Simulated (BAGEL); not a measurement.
# HF/3-21G (density fitting with cc-pvqz-jkfit) run of C2H5GeN (SMILES C1=[N][GeH2][CH2]1)

Aim: the energy change on altering one bond length of C2H5GeN at HF/3-21G (density fitting with cc-pvqz-jkfit), from 2 runs. 

The calculation is run with BAGEL 1.2.2.

8 further runs of the same task are left out: 6 that didn't finish, 2 set aside as unsound or not needed.

### Step 1. Starting point

The species is C2H5GeN (9 atoms), meant as a singlet with charge 0. As SMILES, `C1=[N][GeH2][CH2]1`. The coordinates come from a PBE0-D4/def2-TZVP relaxation.

Bond lengths: C1–N2 1.278 Å, N2–Ge3 1.910 Å, C1–C4 1.512 Å, Ge3–C4 1.983 Å, C1–H5 1.098 Å, Ge3–H6 1.538 Å, Ge3–H7 1.538 Å, C4–H8 1.092 Å, C4–H9 1.092 Å. Some angles: C1–N2–Ge3 89.9°, N2–C1–C4 114.8°, N2–Ge3–C4 74.4°, C1–C4–Ge3 80.9°, N2–C1–H5 121.7°, C4–C1–H5 123.5°, N2–Ge3–H6 115.0°, N2–Ge3–H7 115.0°, C4–Ge3–H6 118.6°, C4–Ge3–H7 118.6°.

### Step 2. A single-point energy at HF/3-21G (density fitting with cc-pvqz-jkfit)

The input, input.json:

```json
{ "bagel" : [

{
  "title" : "molecule",
  "basis" : "3-21g",
  "df_basis" : "cc-pvqz-jkfit",
  "angstrom" : "true",
  "geometry" : [
    { "atom" : "C", "xyz" : [   -0.186800,   -0.549700,   -1.075100 ] },
    { "atom" : "N", "xyz" : [    1.035900,   -0.182500,   -1.141500 ] },
    { "atom" : "Ge", "xyz" : [    0.903900,    0.560600,    0.613000 ] },
    { "atom" : "C", "xyz" : [   -0.885400,   -0.197100,    0.218500 ] },
    { "atom" : "H", "xyz" : [   -0.675600,   -1.079500,   -1.903400 ] },
    { "atom" : "H", "xyz" : [    1.056500,    2.089100,    0.684100 ] },
    { "atom" : "H", "xyz" : [    1.776000,   -0.127000,    1.676700 ] },
    { "atom" : "H", "xyz" : [   -1.720500,    0.497400,    0.107000 ] },
    { "atom" : "H", "xyz" : [   -1.215600,   -1.057700,    0.803700 ] }
  ]
},
{ "title" : "hf" },
{ "title" : "print", "file" : "orbitals.molden", "orbitals" : "true" }

]}
```

Command:

```
$ BAGEL_NUM_THREADS=1 BAGEL input.json > input.out
```

The program printed:

```text
* using 1 threads per process

  ===============================================================
  ===============================================================

  *** Geometry ***

  { "atom" : "C", "xyz" : [     -0.353001,     -1.038782,     -2.031645 ] },
  { "atom" : "N", "xyz" : [      1.957567,     -0.344875,     -2.157122 ] },
  { "atom" : "Ge", "xyz" : [      1.708123,      1.059380,      1.158402 ] },
  { "atom" : "C", "xyz" : [     -1.673164,     -0.372465,      0.412905 ] },
  { "atom" : "H", "xyz" : [     -1.276699,     -2.039959,     -3.596905 ] },
  { "atom" : "H", "xyz" : [      1.996496,      3.947827,      1.292762 ] },
  { "atom" : "H", "xyz" : [      3.356154,     -0.239995,      3.168504 ] },
  { "atom" : "H", "xyz" : [     -3.251274,      0.939950,      0.202201 ] },
  { "atom" : "H", "xyz" : [     -2.297151,     -1.998763,      1.518773 ] },

  Number of auxiliary basis functions:      791

  Since a DF basis is specified, we compute 2- and 3-index integrals:
    o Being stored without compression. Storage requirement is 0.022 GB

  Number of basis functions:       59
  Number of electrons      :       56

    * METHOD: MOLECULE                             0.81

  *** RHF ***

  === Nuclear Repulsion ===
   262.0286658372

      * DIIS with orbital gradients will be used.

  === RHF iteration (3-21g) ===
      0      -2197.50356399          0.02010345           0.14
      1      -2197.59142240          0.01356212           0.13
      2      -2197.63761721          0.00199530           0.13
      3      -2197.63947246          0.00083958           0.14
      4      -2197.63978920          0.00023288           0.13
      5      -2197.63985229          0.00007135           0.13
      6      -2197.63985740          0.00002248           0.13
      7      -2197.63985783          0.00000804           0.17
      8      -2197.63985789          0.00000267           0.12
      9      -2197.63985790          0.00000111           0.12
     10      -2197.63985790          0.00000050           0.14
     11      -2197.63985790          0.00000014           0.12
     12      -2197.63985790          0.00000007           0.12
     13      -2197.63985790          0.00000003           0.12
     14      -2197.63985790          0.00000001           0.12
    * SCF iteration converged.

    * Permanent dipole moment:
           (    0.717583,    -0.158270,    -0.873200) a.u.

    * METHOD: HF                                   2.29

    * METHOD: PRINT                                0.01

  ===============================================================
```

Run time: 3.6 s. Hardware: 1 thread of Intel Xeon Platinum 8259CL at 2.50GHz (Skylake/Cascade Lake), shared host; peak memory 0.14 GiB.

### Step 3. The distorted shape at the same level

The input, input.json:

```json
{ "bagel": [

{
  "title": "molecule",
  "basis": "3-21g",
  "df_basis": "cc-pvqz-jkfit",
  "angstrom": "true",
  "geometry": [
    { "atom": "C", "xyz": [       0.057617,      -0.284782,      -0.660921 ] },
    { "atom": "N", "xyz": [       1.280317,       0.082418,      -0.727321 ] },
    { "atom": "Ge", "xyz": [       1.148317,       0.825518,       1.027179 ] },
    { "atom": "C", "xyz": [      -0.640983,       0.067818,       0.632679 ] },
    { "atom": "H", "xyz": [      -0.675600,      -1.079500,      -1.903400 ] },
    { "atom": "H", "xyz": [       1.300917,       2.354018,       1.098279 ] },
    { "atom": "H", "xyz": [       2.020417,       0.137918,       2.090879 ] },
    { "atom": "H", "xyz": [      -1.476083,       0.762318,       0.521179 ] },
    { "atom": "H", "xyz": [      -0.971183,      -0.792782,       1.217879 ] }
  ]
},

{
  "title": "hf"
},

{
  "title": "print",
  "file": "orbitals.molden",
  "orbitals": "true"
}

]}
```

Command:

```
$ BAGEL_NUM_THREADS=1 BAGEL input.json > input.out
```

The program printed:

```text
* using 1 threads per process

  ===============================================================
  ===============================================================

  *** Geometry ***

  { "atom" : "C", "xyz" : [      0.108880,     -0.538160,     -1.248960 ] },
  { "atom" : "N", "xyz" : [      2.419448,      0.155747,     -1.374437 ] },
  { "atom" : "Ge", "xyz" : [      2.170005,      1.560003,      1.941087 ] },
  { "atom" : "C", "xyz" : [     -1.211282,      0.128157,      1.195590 ] },
  { "atom" : "H", "xyz" : [     -1.276699,     -2.039959,     -3.596905 ] },
  { "atom" : "H", "xyz" : [      2.458377,      4.448449,      2.075447 ] },
  { "atom" : "H", "xyz" : [      3.818035,      0.260627,      3.951189 ] },
  { "atom" : "H", "xyz" : [     -2.789393,      1.440572,      0.984886 ] },
  { "atom" : "H", "xyz" : [     -1.835270,     -1.498141,      2.301458 ] },

  Number of auxiliary basis functions:      791

  Since a DF basis is specified, we compute 2- and 3-index integrals:
    o Being stored without compression. Storage requirement is 0.022 GB

  Number of basis functions:       59
  Number of electrons      :       56

    * METHOD: MOLECULE                             0.89

  *** RHF ***

  === Nuclear Repulsion ===
   259.7251951621

      * DIIS with orbital gradients will be used.

  === RHF iteration (3-21g) ===
      0      -2197.41228374          0.02049538           0.13
      1      -2197.49736729          0.01488158           0.12
      2      -2197.55159547          0.00211934           0.12
      3      -2197.55381364          0.00095447           0.12
      4      -2197.55423670          0.00027426           0.14
      5      -2197.55432194          0.00009564           0.13
      6      -2197.55433227          0.00002454           0.14
      7      -2197.55433285          0.00000770           0.12
      8      -2197.55433290          0.00000272           0.12
      9      -2197.55433291          0.00000110           0.12
     10      -2197.55433291          0.00000035           0.13
     11      -2197.55433291          0.00000016           0.12
     12      -2197.55433291          0.00000008           0.12
     13      -2197.55433291          0.00000003           0.12
     14      -2197.55433291          0.00000001           0.12
     15      -2197.55433291          0.00000001           0.12
    * SCF iteration converged.

    * Permanent dipole moment:
           (    0.586381,    -0.355174,    -1.217661) a.u.

    * METHOD: HF                                   2.27

    * METHOD: PRINT                                0.01

  ===============================================================
```

Wall time 3.6 s (1 thread of Intel Xeon Platinum 8259CL at 2.50GHz (Skylake/Cascade Lake), shared host); peak memory 0.14 GiB.

### Step 4. Outcome

At HF/3-21G (density fitting with cc-pvqz-jkfit):

| quantity | value |
| --- | --- |
| first shape: total energy | -2197.63986 Eh |
| first shape: dipole moment | 2.90 D |
| first shape: HOMO energy | -10.05 eV |
| first shape: LUMO energy | 3.46 eV |
| first shape: HOMO–LUMO gap | 13.50 eV |
| distorted shape: total energy | -2197.55433 Eh |
| distorted shape: dipole moment | 3.55 D |
| distorted shape: HOMO energy | -9.58 eV |
| distorted shape: LUMO energy | 3.24 eV |
| distorted shape: HOMO–LUMO gap | 12.82 eV |
| energy change with the C1–H5 bond stretched from 1.098 to 1.647 Å | 2.327 eV |

**Reading.** With the C1–H5 bond stretched from 1.098 to 1.647 Å the energy rises by 2.33 eV (225 kJ/mol). The first shape isn't relaxed at this level, so the change isn't measured from a minimum.
